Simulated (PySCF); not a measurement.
# C₃H₇ClOSi: core binding energies at several levels of theory, part 2 of 4

PySCF 2.14.0. Atoms count from 0.

### Step 5. Core holes by ΔSCF: PBE0, X2C

Job settings and geometry (Å):

```
{"job": {"kind": "xps", "xc": "PBE0"}, "charge": 0, "multiplicity": 1}
Cl     2.304675     2.718724    -4.389436
Si     2.890584     2.024845    -2.523625
O      1.858304     0.856648    -1.990458
C      0.560808     1.005165    -1.508583
C     -0.259752     2.226697    -1.789574
C     -0.590028     0.913308    -2.452124
H      2.917120     3.204399    -1.617700
H      4.212347     1.374444    -2.671534
H      0.448728     0.538510    -0.524193
H      0.165677     3.005750    -2.429016
H     -0.909709     2.604486    -0.995953
H     -1.483420     0.365666    -2.141232
H     -0.337136     0.823479    -3.511851
```

With the program's defaults for keys left out, this is: delta-SCF UKS PBE0, pcX-2 on the ionised atom, pcseg-1 elsewhere, spin-free X2C.

Standard output:

```text
ground state, core basis on atom 0 (Cl), 169 functions
  cycle   1  E = -944.95268325  |g| = 6.07e-01
  cycle   2  E = -944.86827187  |g| = 9.08e-01
  cycle   3  E = -945.02691273  |g| = 1.09e-01
  cycle   4  E = -945.02924468  |g| = 3.70e-02
  cycle   5  E = -945.02954907  |g| = 4.89e-03
  cycle   6  E = -945.02955281  |g| = 2.00e-03
  cycle   7  E = -945.02955341  |g| = 3.17e-04
  E(ground) = -945.02916403 Eh
hole in Cl 1s of atom 0
  cycle   1  E = -839.94649750  |g| = 5.51e+00
  cycle   2  E = -840.65724027  |g| = 1.97e+00
  cycle   3  E = -841.08325106  |g| = 5.52e-01
  cycle   4  E = -841.15203026  |g| = 3.25e-01
  cycle   5  E = -841.19182593  |g| = 8.80e-02
  cycle   6  E = -841.19478104  |g| = 7.33e-03
  cycle   7  E = -841.19480094  |g| = 4.32e-03
  cycle   8  E = -841.19480963  |g| = 5.40e-04
  cycle   9  E = -841.19480964  |g| = 1.80e-04
  E(ion) = -841.19436029 Eh   <S^2> = 0.7512   hole on atom = 1.000   binding energy = 2825.489 eV
hole in Cl 2p of atom 0
  cycle   1  E = -936.99735427  |g| = 1.66e+00
  cycle   2  E = -937.17520292  |g| = 1.08e+00
  cycle   3  E = -937.44186392  |g| = 2.02e-01
  cycle   4  E = -937.44934597  |g| = 1.58e-01
  cycle   5  E = -937.45899835  |g| = 1.81e-02
  cycle   6  E = -937.45914842  |g| = 4.10e-03
  cycle   7  E = -937.45915666  |g| = 9.65e-04
  cycle   8  E = -937.45915637  |g| = 2.65e-04
  E(ion) = -937.45870114 Eh   <S^2> = 0.7523   hole on atom = 1.001   binding energy = 206.003 eV
  2p3/2 = 205.367 eV   2p1/2 = 207.012 eV
ground state, core basis on atom 1 (Si), 169 functions
  cycle   1  E = -944.91954095  |g| = 2.11e-01
  cycle   2  E = -944.91964035  |g| = 3.92e-02
  cycle   3  E = -944.91968861  |g| = 2.96e-02
  cycle   4  E = -944.91988819  |g| = 4.08e-03
  cycle   5  E = -944.91989132  |g| = 7.77e-04
  cycle   6  E = -944.91989301  |g| = 1.15e-04
  E(ground) = -944.91981499 Eh
hole in Si 1s of atom 1
  cycle   1  E = -876.00403061  |g| = 4.38e+00
  cycle   2  E = -876.18815848  |g| = 2.03e+00
  cycle   3  E = -876.73224637  |g| = 7.84e-01
  cycle   4  E = -877.03749641  |g| = 2.76e-01
  cycle   5  E = -877.07024124  |g| = 1.05e-01
  cycle   6  E = -877.07445502  |g| = 3.06e-02
  cycle   7  E = -877.07488588  |g| = 5.74e-03
  cycle   8  E = -877.07490673  |g| = 1.36e-03
  cycle   9  E = -877.07490602  |g| = 3.81e-04
  E(ion) = -877.07473768 Eh   <S^2> = 0.7519   hole on atom = 1.000   binding energy = 1846.159 eV
hole in Si 2p of atom 1
  cycle   1  E = -940.61878872  |g| = 1.23e+00
  cycle   2  E = -940.52414460  |g| = 1.07e+00
  cycle   3  E = -940.89219239  |g| = 3.00e-01
  cycle   4  E = -940.94029955  |g| = 7.83e-02
  cycle   5  E = -940.94193626  |g| = 4.93e-02
  cycle   6  E = -940.94296783  |g| = 8.10e-03
  cycle   7  E = -940.94300373  |g| = 1.28e-03
  cycle   8  E = -940.94300417  |g| = 5.37e-04
  cycle   9  E = -940.94300494  |g| = 2.13e-04
  E(ion) = -940.94286475 Eh   <S^2> = 0.7529   hole on atom = 1.002   binding energy = 108.218 eV
  2p3/2 = 107.962 eV   2p1/2 = 108.582 eV
ground state, core basis on atom 2 (O), 158 functions
  cycle   1  E = -944.87634218  |g| = 9.20e-02
  cycle   2  E = -944.87615461  |g| = 4.43e-02
  cycle   3  E = -944.87614791  |g| = 4.59e-02
  cycle   4  E = -944.87652476  |g| = 2.81e-03
  cycle   5  E = -944.87652509  |g| = 4.88e-04
  E(ground) = -944.87615765 Eh
hole in O 1s of atom 2
  cycle   1  E = -924.28338000  |g| = 2.24e+00
  cycle   2  E = -923.88392719  |g| = 2.16e+00
  cycle   3  E = -925.06349142  |g| = 3.67e-01
  cycle   4  E = -925.09996039  |g| = 1.68e-01
  cycle   5  E = -925.11461666  |g| = 2.99e-02
  cycle   6  E = -925.11496775  |g| = 4.52e-03
  cycle   7  E = -925.11497703  |g| = 1.87e-03
  cycle   8  E = -925.11497970  |g| = 4.90e-04
  E(ion) = -925.11449823 Eh   <S^2> = 0.7582   hole on atom = 1.000   binding energy = 537.742 eV
ground state, core basis on atom 3 (C), 158 functions
  cycle   1  E = -944.84691580  |g| = 9.07e-02
  cycle   2  E = -944.84560770  |g| = 1.10e-01
  cycle   3  E = -944.84772106  |g| = 1.98e-02
  cycle   4  E = -944.84778576  |g| = 6.75e-03
  cycle   5  E = -944.84779810  |g| = 4.02e-04
  E(ground) = -944.84744421 Eh
hole in C 1s of atom 3
  cycle   1  E = -933.55575796  |g| = 1.52e+00
  cycle   2  E = -932.71987691  |g| = 1.96e+00
  cycle   3  E = -934.07580243  |g| = 3.03e-01
  cycle   4  E = -934.11255170  |g| = 8.14e-02
  cycle   5  E = -934.11466491  |g| = 4.65e-02
  cycle   6  E = -934.11550892  |g| = 7.52e-03
  cycle   7  E = -934.11553820  |g| = 2.84e-03
  cycle   8  E = -934.11554525  |g| = 1.13e-03
  cycle   9  E = -934.11554719  |g| = 3.57e-04
  E(ion) = -934.11525308 Eh   <S^2> = 0.7653   hole on atom = 1.000   binding energy = 292.038 eV
ground state, core basis on atom 4 (C), 158 functions
  cycle   1  E = -944.84511114  |g| = 5.93e-02
  cycle   2  E = -944.84508851  |g| = 1.96e-02
  cycle   3  E = -944.84508862  |g| = 1.95e-02
  cycle   4  E = -944.84517406  |g| = 2.51e-03
  cycle   5  E = -944.84517554  |g| = 2.67e-04
  E(ground) = -944.84502257 Eh
hole in C 1s of atom 4
  cycle   1  E = -933.61183774  |g| = 1.52e+00
  cycle   2  E = -933.13712385  |g| = 1.70e+00
  cycle   3  E = -934.13409538  |g| = 3.05e-01
  cycle   4  E = -934.16028089  |g| = 1.75e-01
  cycle   5  E = -934.17140986  |g| = 3.38e-02
  cycle   6  E = -934.17184079  |g| = 8.69e-03
  cycle   7  E = -934.17188396  |g| = 2.35e-03
  cycle   8  E = -934.17188961  |g| = 8.58e-04
  cycle   9  E = -934.17189051  |g| = 4.26e-04
  E(ion) = -934.17167307 Eh   <S^2> = 0.7639   hole on atom = 1.000   binding energy = 290.437 eV
```

Run time: 62 s. Hardware: 1 thread of Arm Neoverse V2, shared host; peak memory 0.76 GiB.

Binding energies by hole, beside the orbital energy of the ground state; the difference holds orbital relaxation and, for a density functional, its self-interaction error:

| hole | stands for | environment | ΔSCF (eV; 2p as the shell's mean) | −ε (eV) | ⟨S²⟩ |
| --- | --- | --- | --- | --- | --- |
| Cl1s on Cl0 | Cl0 | chlorine bonded to Si | 2825.49 | 2777.0 | 0.751 |
| Cl2p on Cl0 | Cl0 | chlorine bonded to Si | 205.92 | 197.4 | 0.752 |
| Si1s on Si1 | Si1 | silicon bonded to Cl, O, 2 H | 1846.16 | 1808.3 | 0.752 |
| Si2p on Si1 | Si1 | silicon bonded to Cl, O, 2 H | 108.17 | 101.0 | 0.753 |
| O1s on O2 | O2 | oxygen bonded to C, Si | 537.74 | 523.6 | 0.758 |
| C1s on C3 | C3 | three-membered-ring carbon | 292.04 | 280.3 | 0.765 |
| C1s on C4 | C4, C5 | three-membered-ring carbon | 290.44 | 278.7 | 0.764 |

Each hole run stands for the others of its class of like atoms.

With the spin-orbit splitting: Cl0 2p3/2 205.37, 2p1/2 207.01 eV; Si1 2p3/2 107.96, 2p1/2 108.58 eV. The table gives each 2p level as the mean over the whole 2p shell (two parts 2p3/2, one part 2p1/2), which differs a little from the single hole in the log.

### Step 6. Core holes by ΔSCF: PBE, X2C

The job, as its differences from that of step 5:

```diff
@@ -1,2 +1,2 @@
-{"job": {"kind": "xps", "xc": "PBE0"}, "charge": 0, "multiplicity": 1}
+{"job": {"kind": "xps", "xc": "PBE"}, "charge": 0, "multiplicity": 1}
 Cl     2.304675     2.718724    -4.389436
```

Method: delta-SCF UKS PBE, pcX-2 on the ionised atom, pcseg-1 elsewhere, spin-free X2C.

Standard output:

```text
ground state, core basis on atom 0 (Cl), 169 functions
  cycle   1  E = -944.84156220  |g| = 7.25e-01
  cycle   2  E = -944.44075381  |g| = 1.57e+00
  cycle   3  E = -944.94067449  |g| = 2.45e-01
  cycle   4  E = -944.95336381  |g| = 7.86e-02
  cycle   5  E = -944.95474211  |g| = 1.80e-02
  cycle   6  E = -944.95482156  |g| = 5.34e-03
  cycle   7  E = -944.95482688  |g| = 1.18e-03
  cycle   8  E = -944.95482681  |g| = 3.81e-04
  E(ground) = -944.95426864 Eh
hole in Cl 1s of atom 0
  cycle   1  E = -839.91671069  |g| = 5.56e+00
  cycle   2  E = -839.32634996  |g| = 2.64e+00
  cycle   3  E = -839.62399167  |g| = 1.76e+00
  cycle   4  E = -841.11571280  |g| = 3.67e-01
  cycle   5  E = -841.10179530  |g| = 4.19e-01
  cycle   6  E = -841.17244957  |g| = 7.85e-02
  cycle   7  E = -841.17520154  |g| = 2.21e-02
  cycle   8  E = -841.17542012  |g| = 5.14e-03
  cycle   9  E = -841.17542990  |g| = 2.19e-03
  cycle  10  E = -841.17543212  |g| = 3.89e-04
  E(ion) = -841.17482194 Eh   <S^2> = 0.7509   hole on atom = 1.000   binding energy = 2823.983 eV
hole in Cl 2p of atom 0
  cycle   1  E = -936.93520538  |g| = 1.67e+00
  cycle   2  E = -936.10658788  |g| = 1.73e+00
  cycle   3  E = -937.13998259  |g| = 7.02e-01
  cycle   4  E = -937.37060103  |g| = 2.74e-01
  cycle   5  E = -937.39131229  |g| = 1.50e-01
  cycle   6  E = -937.40013871  |g| = 5.15e-02
  cycle   7  E = -937.40134018  |g| = 7.47e-03
  cycle   8  E = -937.40136820  |g| = 2.95e-03
  cycle   9  E = -937.40137182  |g| = 1.04e-03
  cycle  10  E = -937.40137273  |g| = 2.21e-04
  E(ion) = -937.40075345 Eh   <S^2> = 0.7514   hole on atom = 1.001   binding energy = 205.542 eV
  2p3/2 = 204.880 eV   2p1/2 = 206.540 eV
ground state, core basis on atom 1 (Si), 169 functions
  cycle   1  E = -944.84324697  |g| = 2.70e-01
  cycle   2  E = -944.84313775  |g| = 6.04e-02
  cycle   3  E = -944.84289348  |g| = 5.85e-02
  cycle   4  E = -944.84367203  |g| = 1.13e-02
  cycle   5  E = -944.84370795  |g| = 2.03e-03
  cycle   6  E = -944.84370908  |g| = 5.91e-04
  cycle   7  E = -944.84371140  |g| = 1.63e-04
  E(ground) = -944.84355832 Eh
hole in Si 1s of atom 1
  cycle   1  E = -875.96460675  |g| = 4.42e+00
  cycle   2  E = -873.41357337  |g| = 3.16e+00
  cycle   3  E = -867.91759930  |g| = 3.10e+00
  cycle   4  E = -876.86866289  |g| = 5.63e-01
  cycle   5  E = -876.83548226  |g| = 6.53e-01
  cycle   6  E = -877.03518464  |g| = 1.43e-01
  cycle   7  E = -877.04459883  |g| = 6.22e-02
  cycle   8  E = -877.04587696  |g| = 2.54e-02
  cycle   9  E = -877.04625953  |g| = 6.67e-03
  cycle  10  E = -877.04628315  |g| = 1.24e-03
  cycle  11  E = -877.04628475  |g| = 5.91e-04
  cycle  12  E = -877.04628488  |g| = 1.49e-04
  E(ion) = -877.04602377 Eh   <S^2> = 0.7514   hole on atom = 1.000   binding energy = 1844.865 eV
hole in Si 2p of atom 1
  cycle   1  E = -940.55459039  |g| = 1.24e+00
  cycle   2  E = -939.44670147  |g| = 1.78e+00
  cycle   3  E = -940.69864844  |g| = 5.58e-01
  cycle   4  E = -940.86865942  |g| = 1.74e-01
  cycle   5  E = -940.87707824  |g| = 1.16e-01
  cycle   6  E = -940.88196074  |g| = 5.17e-02
  cycle   7  E = -940.88319517  |g| = 7.02e-03
  cycle   8  E = -940.88322046  |g| = 2.80e-03
  cycle   9  E = -940.88322365  |g| = 9.37e-04
  cycle  10  E = -940.88322490  |g| = 1.90e-04
  E(ion) = -940.88299959 Eh   <S^2> = 0.7520   hole on atom = 1.002   binding energy = 107.772 eV
  2p3/2 = 107.505 eV   2p1/2 = 108.133 eV
ground state, core basis on atom 2 (O), 158 functions
  cycle   1  E = -944.79891759  |g| = 1.16e-01
  cycle   2  E = -944.79803977  |g| = 7.74e-02
  cycle   3  E = -944.79769961  |g| = 9.04e-02
  cycle   4  E = -944.79920240  |g| = 8.12e-03
  cycle   5  E = -944.79922036  |g| = 1.40e-03
  cycle   6  E = -944.79922000  |g| = 3.05e-04
  E(ground) = -944.79867591 Eh
hole in O 1s of atom 2
  cycle   1  E = -924.21446039  |g| = 2.26e+00
  cycle   2  E = -922.94445207  |g| = 2.69e+00
  cycle   3  E = -924.86385137  |g| = 6.23e-01
  cycle   4  E = -924.94361867  |g| = 4.39e-01
  cycle   5  E = -925.04572829  |g| = 8.05e-02
  cycle   6  E = -925.04809352  |g| = 1.49e-02
  cycle   7  E = -925.04819658  |g| = 6.38e-03
  cycle   8  E = -925.04821719  |g| = 1.30e-03
  cycle   9  E = -925.04821659  |g| = 3.15e-04
  E(ion) = -925.04753170 Eh   <S^2> = 0.7567   hole on atom = 1.000   binding energy = 537.456 eV
ground state, core basis on atom 3 (C), 158 functions
  cycle   1  E = -944.76992418  |g| = 1.05e-01
  cycle   2  E = -944.76619344  |g| = 1.62e-01
  cycle   3  E = -944.77069772  |g| = 3.69e-02
  cycle   4  E = -944.77089163  |g| = 1.72e-02
  cycle   5  E = -944.77096301  |g| = 1.09e-03
  cycle   6  E = -944.77096252  |g| = 2.43e-04
  E(ground) = -944.77044497 Eh
hole in C 1s of atom 3
  cycle   1  E = -933.49366053  |g| = 1.53e+00
  cycle   2  E = -929.74413257  |g| = 2.96e+00
  cycle   3  E = -933.52535526  |g| = 1.06e+00
  cycle   4  E = -933.93256950  |g| = 5.78e-01
  cycle   5  E = -934.04291450  |g| = 1.60e-01
  cycle   6  E = -934.05260709  |g| = 5.46e-02
  cycle   7  E = -934.05441438  |g| = 1.30e-02
  cycle   8  E = -934.05450885  |g| = 3.40e-03
  cycle   9  E = -934.05451485  |g| = 7.83e-04
  cycle  10  E = -934.05451471  |g| = 3.97e-04
  E(ion) = -934.05407344 Eh   <S^2> = 0.7621   hole on atom = 1.000   binding energy = 291.607 eV
ground state, core basis on atom 4 (C), 158 functions
  cycle   1  E = -944.76869521  |g| = 7.35e-02
  cycle   2  E = -944.76858169  |g| = 2.89e-02
  cycle   3  E = -944.76845968  |g| = 3.63e-02
  cycle   4  E = -944.76876819  |g| = 4.94e-03
  cycle   5  E = -944.76877349  |g| = 8.91e-04
  cycle   6  E = -944.76877315  |g| = 1.18e-04
  E(ground) = -944.76851427 Eh
hole in C 1s of atom 4
  cycle   1  E = -933.54837950  |g| = 1.53e+00
  cycle   2  E = -932.29479078  |g| = 2.21e+00
  cycle   3  E = -934.02615415  |g| = 4.47e-01
  cycle   4  E = -934.04906592  |g| = 4.00e-01
  cycle   5  E = -934.10660984  |g| = 8.47e-02
  cycle   6  E = -934.10930789  |g| = 2.80e-02
  cycle   7  E = -934.10974060  |g| = 4.63e-03
  cycle   8  E = -934.10975075  |g| = 1.77e-03
  cycle   9  E = -934.10975078  |g| = 5.34e-04
  cycle  10  E = -934.10975192  |g| = 2.18e-04
  E(ion) = -934.10941854 Eh   <S^2> = 0.7611   hole on atom = 1.000   binding energy = 290.049 eV
```

Wall time 31 s (1 thread of Arm Neoverse V2, shared host); peak memory 0.66 GiB.

Binding energies by hole, beside the orbital energy of the ground state; the difference holds orbital relaxation and, for a density functional, its self-interaction error:

| hole | stands for | environment | ΔSCF (eV; 2p as the shell's mean) | −ε (eV) | ⟨S²⟩ |
| --- | --- | --- | --- | --- | --- |
| Cl1s on Cl0 | Cl0 | chlorine bonded to Si | 2823.98 | 2748.3 | 0.751 |
| Cl2p on Cl0 | Cl0 | chlorine bonded to Si | 205.43 | 190.1 | 0.751 |
| Si1s on Si1 | Si1 | silicon bonded to Cl, O, 2 H | 1844.86 | 1785.0 | 0.751 |
| Si2p on Si1 | Si1 | silicon bonded to Cl, O, 2 H | 107.71 | 95.4 | 0.752 |
| O1s on O2 | O2 | oxygen bonded to C, Si | 537.46 | 511.1 | 0.757 |
| C1s on C3 | C3 | three-membered-ring carbon | 291.61 | 271.0 | 0.762 |
| C1s on C4 | C4, C5 | three-membered-ring carbon | 290.05 | 269.4 | 0.761 |

Each hole run stands for the others of its class of like atoms.

With the spin-orbit splitting: Cl0 2p3/2 204.88, 2p1/2 206.54 eV; Si1 2p3/2 107.50, 2p1/2 108.13 eV. The table gives each 2p level as the mean over the whole 2p shell (two parts 2p3/2, one part 2p1/2), which differs a little from the single hole in the log.

### Step 7. Core holes by ΔSCF: HF, X2C

The job, as its differences from that of step 6:

```diff
@@ -1,2 +1,2 @@
-{"job": {"kind": "xps", "xc": "PBE"}, "charge": 0, "multiplicity": 1}
+{"job": {"kind": "xps", "xc": "HF"}, "charge": 0, "multiplicity": 1}
 Cl     2.304675     2.718724    -4.389436
```

Method: delta-SCF UKS HF, pcX-2 on the ionised atom, pcseg-1 elsewhere, spin-free X2C.

Standard output:

```text
ground state, core basis on atom 0 (Cl), 169 functions
  cycle   1  E = -942.91659041  |g| = 5.92e-01
  cycle   2  E = -942.99818963  |g| = 3.09e-01
  cycle   3  E = -943.01710728  |g| = 7.03e-02
  cycle   4  E = -943.01849937  |g| = 1.99e-02
  cycle   5  E = -943.01860193  |g| = 3.82e-03
  cycle   6  E = -943.01860819  |g| = 1.06e-03
  cycle   7  E = -943.01860892  |g| = 4.29e-04
  E(ground) = -943.01860892 Eh
hole in Cl 1s of atom 0
  cycle   1  E = -837.81630509  |g| = 5.42e+00
  cycle   2  E = -838.92052205  |g| = 1.14e+00
  cycle   3  E = -839.03157332  |g| = 1.02e-01
  cycle   4  E = -839.03335089  |g| = 1.93e-02
  cycle   5  E = -839.03347468  |g| = 7.19e-03
  cycle   6  E = -839.03349897  |g| = 1.83e-03
  cycle   7  E = -839.03350234  |g| = 5.89e-04
  cycle   8  E = -839.03350283  |g| = 2.02e-04
  E(ion) = -839.03350283 Eh   <S^2> = 0.7526   hole on atom = 1.000   binding energy = 2829.579 eV
hole in Cl 2p of atom 0
  cycle   1  E = -934.99689717  |g| = 1.63e+00
  cycle   2  E = -935.40184131  |g| = 5.51e-01
  cycle   3  E = -935.44579001  |g| = 3.07e-02
  cycle   4  E = -935.44623795  |g| = 1.51e-02
  cycle   5  E = -935.44635130  |g| = 6.27e-03
  cycle   6  E = -935.44638957  |g| = 2.17e-03
  cycle   7  E = -935.44639695  |g| = 6.93e-04
  cycle   8  E = -935.44639771  |g| = 3.02e-04
  E(ion) = -935.44639771 Eh   <S^2> = 0.7580   hole on atom = 1.001   binding energy = 206.050 eV
  2p3/2 = 205.498 eV   2p1/2 = 207.104 eV
ground state, core basis on atom 1 (Si), 169 functions
  cycle   1  E = -942.91276094  |g| = 7.76e-02
  cycle   2  E = -942.91312058  |g| = 1.04e-02
  cycle   3  E = -942.91314185  |g| = 3.17e-03
  cycle   4  E = -942.91314475  |g| = 8.31e-04
  cycle   5  E = -942.91314515  |g| = 2.36e-04
  E(ground) = -942.91314515 Eh
hole in Si 1s of atom 1
  cycle   1  E = -873.90386038  |g| = 4.32e+00
  cycle   2  E = -874.81791114  |g| = 1.03e+00
  cycle   3  E = -874.93571921  |g| = 1.40e-01
  cycle   4  E = -874.94312738  |g| = 4.80e-02
  cycle   5  E = -874.94418396  |g| = 1.01e-02
  cycle   6  E = -874.94425500  |g| = 4.46e-03
  cycle   7  E = -874.94428213  |g| = 1.77e-03
  cycle   8  E = -874.94428982  |g| = 7.54e-04
  cycle   9  E = -874.94429115  |g| = 3.89e-04
  E(ion) = -874.94429115 Eh   <S^2> = 0.7543   hole on atom = 1.000   binding energy = 1849.527 eV
hole in Si 2p of atom 1
  cycle   1  E = -938.62167462  |g| = 1.21e+00
  cycle   2  E = -938.88782047  |g| = 4.32e-01
  cycle   3  E = -938.93337092  |g| = 6.03e-02
  cycle   4  E = -938.93512148  |g| = 2.16e-02
  cycle   5  E = -938.93543165  |g| = 8.34e-03
  cycle   6  E = -938.93550698  |g| = 4.54e-03
  cycle   7  E = -938.93555183  |g| = 1.99e-03
  cycle   8  E = -938.93556342  |g| = 8.00e-04
  cycle   9  E = -938.93556511  |g| = 3.37e-04
  E(ion) = -938.93556511 Eh   <S^2> = 0.7599   hole on atom = 1.002   binding energy = 108.235 eV
  2p3/2 = 108.018 eV   2p1/2 = 108.613 eV
ground state, core basis on atom 2 (O), 158 functions
  cycle   1  E = -942.87074512  |g| = 3.85e-02
  cycle   2  E = -942.87089859  |g| = 9.47e-03
  cycle   3  E = -942.87091293  |g| = 5.23e-03
  cycle   4  E = -942.87091789  |g| = 6.16e-04
  cycle   5  E = -942.87091808  |g| = 2.53e-04
  E(ground) = -942.87091808 Eh
hole in O 1s of atom 2
  cycle   1  E = -922.28498128  |g| = 2.21e+00
  cycle   2  E = -922.80046129  |g| = 1.19e+00
  cycle   3  E = -923.10652172  |g| = 1.10e-01
  cycle   4  E = -923.11010296  |g| = 2.23e-02
  cycle   5  E = -923.11045145  |g| = 1.19e-02
  cycle   6  E = -923.11059366  |g| = 4.19e-03
  cycle   7  E = -923.11061566  |g| = 1.02e-03
  cycle   8  E = -923.11061690  |g| = 3.07e-04
  E(ion) = -923.11061690 Eh   <S^2> = 0.7684   hole on atom = 1.000   binding energy = 537.705 eV
ground state, core basis on atom 3 (C), 158 functions
  cycle   1  E = -942.83933667  |g| = 5.41e-02
  cycle   2  E = -942.83964577  |g| = 3.21e-02
  cycle   3  E = -942.83982538  |g| = 4.01e-03
  cycle   4  E = -942.83982951  |g| = 8.17e-04
  cycle   5  E = -942.83982976  |g| = 3.24e-04
  E(ground) = -942.83982976 Eh
hole in C 1s of atom 3
  cycle   1  E = -931.53286686  |g| = 1.50e+00
  cycle   2  E = -931.84196737  |g| = 8.70e-01
  cycle   3  E = -932.08648880  |g| = 1.32e-01
  cycle   4  E = -932.09391668  |g| = 3.31e-02
  cycle   5  E = -932.09469640  |g| = 1.91e-02
  cycle   6  E = -932.09521164  |g| = 1.17e-02
  cycle   7  E = -932.09557988  |g| = 5.04e-03
  cycle   8  E = -932.09565046  |g| = 1.74e-03
  cycle   9  E = -932.09565621  |g| = 5.47e-04
  cycle  10  E = -932.09565673  |g| = 2.47e-04
  E(ion) = -932.09565673 Eh   <S^2> = 0.7978   hole on atom = 1.000   binding energy = 292.364 eV
ground state, core basis on atom 4 (C), 158 functions
  cycle   1  E = -942.83621092  |g| = 2.82e-02
  cycle   2  E = -942.83631331  |g| = 6.16e-03
  cycle   3  E = -942.83632218  |g| = 3.20e-03
  cycle   4  E = -942.83632458  |g| = 5.47e-04
  cycle   5  E = -942.83632472  |g| = 2.46e-04
  E(ground) = -942.83632472 Eh
hole in C 1s of atom 4
  cycle   1  E = -931.59164824  |g| = 1.50e+00
  cycle   2  E = -931.93010889  |g| = 8.13e-01
  cycle   3  E = -932.14620947  |g| = 1.16e-01
  cycle   4  E = -932.15189918  |g| = 3.07e-02
  cycle   5  E = -932.15254179  |g| = 1.74e-02
  cycle   6  E = -932.15301368  |g| = 9.77e-03
  cycle   7  E = -932.15325988  |g| = 3.85e-03
  cycle   8  E = -932.15329598  |g| = 1.40e-03
  cycle   9  E = -932.15329973  |g| = 3.92e-04
  E(ion) = -932.15329973 Eh   <S^2> = 0.7902   hole on atom = 1.000   binding energy = 290.700 eV
```

Run time: 38 s. Hardware: 1 thread of Arm Neoverse V2, shared host; peak memory 0.66 GiB.

Binding energies by hole, beside the orbital energy of the ground state; the difference holds orbital relaxation and, for a density functional, its self-interaction error:

| hole | stands for | environment | ΔSCF (eV; 2p as the shell's mean) | −ε (eV) | ⟨S²⟩ |
| --- | --- | --- | --- | --- | --- |
| Cl1s on Cl0 | Cl0 | chlorine bonded to Si | 2829.58 | 2862.7 | 0.753 |
| Cl2p on Cl0 | Cl0 | chlorine bonded to Si | 206.03 | 218.3 | 0.758 |
| Si1s on Si1 | Si1 | silicon bonded to Cl, O, 2 H | 1849.53 | 1877.8 | 0.754 |
| Si2p on Si1 | Si1 | silicon bonded to Cl, O, 2 H | 108.22 | 116.8 | 0.760 |
| O1s on O2 | O2 | oxygen bonded to C, Si | 537.71 | 560.2 | 0.768 |
| C1s on C3 | C3 | three-membered-ring carbon | 292.36 | 307.7 | 0.798 |
| C1s on C4 | C4, C5 | three-membered-ring carbon | 290.70 | 306.0 | 0.790 |

Each hole run stands for the others of its class of like atoms.

With the spin-orbit splitting: Cl0 2p3/2 205.50, 2p1/2 207.10 eV; Si1 2p3/2 108.02, 2p1/2 108.61 eV. The table gives each 2p level as the mean over the whole 2p shell (two parts 2p3/2, one part 2p1/2), which differs a little from the single hole in the log.

(Part 2 of 4 ends here.)
